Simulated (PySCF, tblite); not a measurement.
**C₃H₉AsB radical: geometry, infrared bands and EPR parameters**

Wanted: the infrared bands and EPR parameters of C₃H₉AsB radical (`[BH][AsH]CCC`), by calculation.

Programs: tblite 0.8.0 and PySCF 2.14.0, with density-fitted response routines of our own. Each step states its level of theory. These are calculated values for one molecule in the gas phase, unless marked as measured. Atoms count from 0, in the outputs and in this text.

### 1 The starting structure

14 atoms, charge 0, multiplicity 2; geometry from: force field or distance geometry start.

Bonds of the start (Å): B0–As1 2.05, As1–C2 1.97, C2–C3 1.53, C3–C4 1.52, B0–H5 1.17, As1–H6 1.56, C2–H7 1.11, C2–H8 1.11, C3–H9 1.10, C3–H10 1.12, C4–H11 1.12, C4–H12 1.12, C4–H13 1.11.

### 2 Relaxing the molecule with GFN2-xTB

Job settings and geometry (Å):

```
{"job": {"kind": "relax", "xc": "GFN2-xTB", "basis": "xTB"}, "charge": 0, "multiplicity": 2}
B      3.247600     0.807200    -0.104900
As     1.638200     1.125500     1.120100
C      0.472300    -0.069500     0.083800
C     -0.975700     0.064700     0.571300
C     -1.913700    -0.855100    -0.199700
H      3.794100    -0.230200    -0.094800
H      1.194300     2.402100     0.344700
H      0.522100     0.223000    -0.988500
H      0.821500    -1.116100     0.198400
H     -1.320200     1.108400     0.476100
H     -1.021800    -0.221200     1.653800
H     -1.906500    -0.582800    -1.282100
H     -2.953200    -0.741000     0.188000
H     -1.599600    -1.915400    -0.097900
```

Launch:

```sh
$ OMP_NUM_THREADS=1 python probes_run.py task.json out
```

The driver reads the jobs from task.json and runs them one after another.

**Question.** This job is followed by: GFN2-xTB harmonic vibrations, gas phase; UKS B3LYP, def2-TZVP-core on As, pcH-1 on B C H, non-relativistic, mean-field spin-orbit, GIAO. Predict these results of the whole session: strongest single infrared mode (GFN2-xTB); zero-point energy (GFN2-xTB); g(iso) (B3LYP); ⟨S²⟩; largest a(iso) (averaged by class); potential on the surface of density 0.002 e/bohr³, 1st and 99th percentile.

The runs gave:

| quantity | value |
| --- | --- |
| strongest single infrared mode (GFN2-xTB) | 1737 cm⁻¹, 836 km/mol |
| zero-point energy (GFN2-xTB) | 68.3 kcal/mol |
| g(iso) (B3LYP) | 1.99937 |
| ⟨S²⟩ | 0.754 (exact 0.75) |
| largest a(iso) (averaged by class) | 11B on B0, 247.9 MHz |
| potential on the surface of density 0.002 e/bohr³, 1st and 99th percentile | -0.69 V and 0.83 V |

In words: The optimisation took 83 steps and gained 0.222 eV; among the close pairs (by a distance rule), B0–As1 changed most, from 2.047 to 1.901 Å. All 36 modes are real, so the xTB geometry is a minimum. The strongest single mode, at 1737 cm⁻¹, moves mainly H6. Unscaled tight-binding wavenumbers are off by several per cent, some by more. Its intensities can rank the bands wrongly. Most of the unpaired spin sits on B0 (0.96 e). The isotropic g lies 2.9 ppt below the free-electron value. The hyperfine terms hold no scalar relativity, which the heavier nuclei need. These values are for one conformer; the search (at its own cheap level) found 2 more, at 0.18, 0.23 kcal/mol, and measured spectra average over such forms.

Wall times with 14 atoms in the input: PySCF, 2 min, on one thread of Arm Neoverse V2. Time covers all that its run computed. The hosts were shared with other jobs.
